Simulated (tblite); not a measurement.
# GFN1-xTB run of C3H6ClIn (SMILES C=C[CH2][InH][Cl])

Aim: the energy difference between two shapes of C3H6ClIn at GFN1-xTB, from 2 runs. 

The calculation is run with tblite 0.8.0.

### 1 Starting point

C3H6ClIn has 11 atoms, charge 0, and is taken as a singlet. SMILES: `C=C[CH2][InH][Cl]`. Geometry: a GFN2-xTB relaxation, a rough one for these elements and not checked as a minimum. This is one conformer, not always the lowest.

Bond lengths: C1–C2 1.330 Å, C2–C3 1.463 Å, C3–In4 2.289 Å, In4–Cl5 2.305 Å, C1–H6 1.079 Å, C1–H7 1.076 Å, C2–H8 1.086 Å, C3–H9 1.088 Å, C3–H10 1.089 Å, In4–H11 1.773 Å. Some angles: C1–C2–C3 124.2°, C2–C3–In4 107.0°, C3–In4–Cl5 117.7°, C1–C2–H8 119.6°, C3–C2–H8 116.2°, C2–C1–H6 121.4°, C2–C1–H7 121.7°, C2–C3–H9 113.8°, C2–C3–H10 113.1°, In4–C3–H9 105.8°.

### 2 Energy and forces at GFN1-xTB

calc.py reads:

```python
import json
import numpy as np
from tblite.interface import Calculator

symbols = ["C", "C", "C", "In", "Cl", "H", "H", "H", "H", "H", "H"]
numbers = np.array([6, 6, 6, 49, 17, 1, 1, 1, 1, 1, 1])
positions = np.array([  # bohr
    [0.253091, 2.863426, 2.085180],
    [-0.670343, 0.541199, 1.826401],
    [0.761881, -1.597839, 0.815587],
    [-0.241167, -1.919697, -3.380115],
    [-1.974688, 1.574350, -5.319107],
    [2.189474, 3.295871, 1.613032],
    [-0.860903, 4.377664, 2.861480],
    [-2.616042, 0.161118, 2.355147],
    [0.255132, -3.406779, 1.652868],
    [2.798344, -1.305442, 0.871636],
    [0.105182, -4.583890, -5.382110],
])

tb = Calculator("GFN1-xTB", numbers, positions, charge=0, uhf=0)
result = tb.singlepoint()

print(f"E(total): {result.get('energy') * 627.5095:.8f} kcal/mol")
eps = np.atleast_2d(result.get("orbital-energies")) * 27.211386
occ = np.atleast_2d(result.get("orbital-occupations"))
filled = occ.sum(axis=0) if eps.shape[0] == 1 else occ[0]
homo = np.nonzero(filled > 0.5)[0].max()
print(f"HOMO {eps[0, homo]:.4f} eV")
if homo + 1 < eps.shape[1]:
    print(f"LUMO {eps[0, homo + 1]:.4f} eV, gap {eps[0, homo + 1] - eps[0, homo]:.4f} eV")
mu = result.get("dipole") * 2.541746
print(f"Dipole moment: {np.linalg.norm(mu):.4f} D, components " + " ".join(f"{c:.4f}" for c in mu))
q = result.get("charges")
g = result.get("gradient")
print("atom     charge      dE/dx        dE/dy        dE/dz   (Eh/bohr)")
for i, s in enumerate(symbols):
    print(f"{s:<2}{i + 1:<3} {q[i]:9.4f} {g[i, 0]:12.7f} {g[i, 1]:12.7f} {g[i, 2]:12.7f}")
print(f"gradient norm {np.linalg.norm(g):.6f} Eh/bohr")
out = {k: np.asarray(result.get(k)).tolist() for k in ("energy", "gradient", "charges", "dipole", "orbital-energies", "orbital-occupations")}
out.update(symbols=symbols, positions=(positions * 0.529177210903).tolist())
json.dump(out, open("results.json", "w"))
```

Command:

```sh
$ python calc.py
```

Log:

```text
------------------------------------------------------------
  cycle        total energy    energy error   density error
------------------------------------------------------------
      1     -15.33451238578  -1.5498215E+01   5.2772756E-01
      2     -15.34121893928  -6.7065535E-03   3.0920618E-01
      3     -15.34143160281  -2.1266353E-04   3.5859425E-02
      4     -15.34288514000  -1.4535372E-03   1.3214153E-02
      5     -15.34301595161  -1.3081161E-04   1.6738484E-03
      6     -15.34302028072  -4.3291071E-06   2.5969544E-04
      7     -15.34302035494  -7.4220262E-08   7.3613623E-05
      8     -15.34302035950  -4.5594284E-09   2.3179087E-05
      9     -15.34302035975  -2.4530600E-10   5.0171843E-06
------------------------------------------------------------

 total:                                   0.019 sec
E(total): -9627.89103443 kcal/mol
HOMO -10.6696 eV
LUMO -6.8241 eV, gap 3.8455 eV
Dipole moment: 4.1256 D, components 1.4717 -3.5703 1.4517
atom     charge      dE/dx        dE/dy        dE/dz   (Eh/bohr)
C 1     -0.1168    0.0001199    0.0027111   -0.0017159
C 2     -0.0062    0.0014969   -0.0073483   -0.0079938
C 3     -0.1137    0.0030202    0.0030020    0.0217983
In4      0.4485   -0.0119478    0.0257200   -0.0109788
Cl5     -0.2869    0.0073877   -0.0155847    0.0075251
H 6      0.0228   -0.0019666   -0.0014703    0.0008901
H 7      0.0271    0.0015315   -0.0023197   -0.0008486
H 8      0.0195    0.0015838    0.0005854   -0.0003180
H 9      0.0311   -0.0004806   -0.0002049   -0.0026754
H 10     0.0347   -0.0017787    0.0005433   -0.0029642
H 11    -0.0601    0.0010338   -0.0056340   -0.0027186
gradient norm 0.044505 Eh/bohr
```

It took 0.32 s on 1 thread of Intel Xeon Platinum 8259CL at 2.50GHz (Skylake/Cascade Lake), shared host.

### 3 The distorted shape: the energy at GFN1-xTB

job.py reads:

```python
# GFN1-xTB single point with ASE
import json
import numpy as np
from ase import Atom, Atoms
from tblite.ase import TBLite
from ase.units import kJ, mol as mol_
from ase.units import Debye

mol = Atoms([
    Atom("C", (0.123930, 1.497780, 1.104919)),
    Atom("C", (-0.373556, 0.289483, 0.937575)),
    Atom("C", (0.419287, -0.834928, 0.417430)),
    Atom("In", (-0.146888, -1.022115, -1.811947)),
    Atom("Cl", (-1.078033, 0.850339, -2.806493)),
    Atom("H", (1.206721, 1.732364, 0.860308)),
    Atom("H", (-0.470715, 2.299750, 1.523717)),
    Atom("H", (-1.352079, 0.097621, 1.222952)),
    Atom("H", (0.151442, -1.842318, 0.863345)),
    Atom("H", (1.502511, -0.671513, 0.437061)),
    Atom("H", (0.022334, -2.426909, -2.857239)),
])
start = mol.get_positions()

mol.calc = TBLite(method="GFN1-xTB", charge=0, multiplicity=1)
print(f"E: {mol.get_potential_energy() / (kJ / mol_):.6f} kJ/mol")
print(f"Dipole: {np.linalg.norm(mol.get_dipole_moment()) / Debye:.4f} D")
for a, q in zip(mol, mol.get_charges()):
    print(f"{a.symbol}{a.index + 1} {q:+.4f}")
json.dump(dict(energy=mol.get_potential_energy(), forces=mol.get_forces().tolist(), dipole=mol.get_dipole_moment().tolist(), charges=mol.get_charges().tolist(),
               symbols=mol.get_chemical_symbols(), start=start.tolist(), final=mol.positions.tolist()), open("results.json", "w"))
```

Command:

```sh
$ python job.py
```

Log:

```text
------------------------------------------------------------
  cycle        total energy    energy error   density error
------------------------------------------------------------
      1     -15.32970796758  -1.5490492E+01   5.2593850E-01
      2     -15.33655935753  -6.8513900E-03   3.0764217E-01
      3     -15.33699736968  -4.3801214E-04   3.4509307E-02
      4     -15.33814652660  -1.1491569E-03   1.2719377E-02
      5     -15.33826279814  -1.1627154E-04   1.9176817E-03
      6     -15.33826923096  -6.4328222E-06   2.5981266E-04
      7     -15.33826931132  -8.0360509E-08   7.7553104E-05
      8     -15.33826931668  -5.3584568E-09   2.3197507E-05
      9     -15.33826931695  -2.6868818E-10   6.0588600E-06
------------------------------------------------------------

 total:                                   0.017 sec
E: -40270.620551 kJ/mol
Dipole: 4.1786 D
C1 -0.1082
C2 -0.0103
C3 -0.1110
In4 +0.4461
Cl5 -0.2907
H6 +0.0163
H7 +0.0260
H8 +0.0268
H9 +0.0258
H10 +0.0339
H11 -0.0547
```

Wall time 0.35 s (1 thread of Intel Xeon Platinum 8259CL at 2.50GHz (Skylake/Cascade Lake), shared host).

### 4 Outcome

Level: GFN1-xTB.

| quantity | value |
| --- | --- |
| first shape: total energy | -15.34302 Eh |
| first shape: dipole moment | 4.13 D |
| first shape: HOMO energy | -10.67 eV |
| first shape: LUMO energy | -6.82 eV |
| first shape: HOMO–LUMO gap | 3.85 eV |
| first shape: largest force on an atom | 1.564 eV/Å |
| distorted shape: total energy | -15.33827 Eh |
| distorted shape: dipole moment | 4.18 D |
| distorted shape: largest force on an atom | 1.923 eV/Å |
| energy change with the atoms displaced | 0.129 eV |

**Reading.** With the atoms displaced the energy rises by 0.13 eV (3.0 kcal/mol). The first shape isn't relaxed at this level, so the change isn't measured from a minimum. The largest force (first shape) is 1.56 eV/Å: the shape isn't a stationary point for this species at this level. Mulliken charges (first shape) run from -0.29 on Cl5 to +0.45 on In4. Mulliken charges (distorted shape) run from -0.29 on Cl5 to +0.45 on In4.
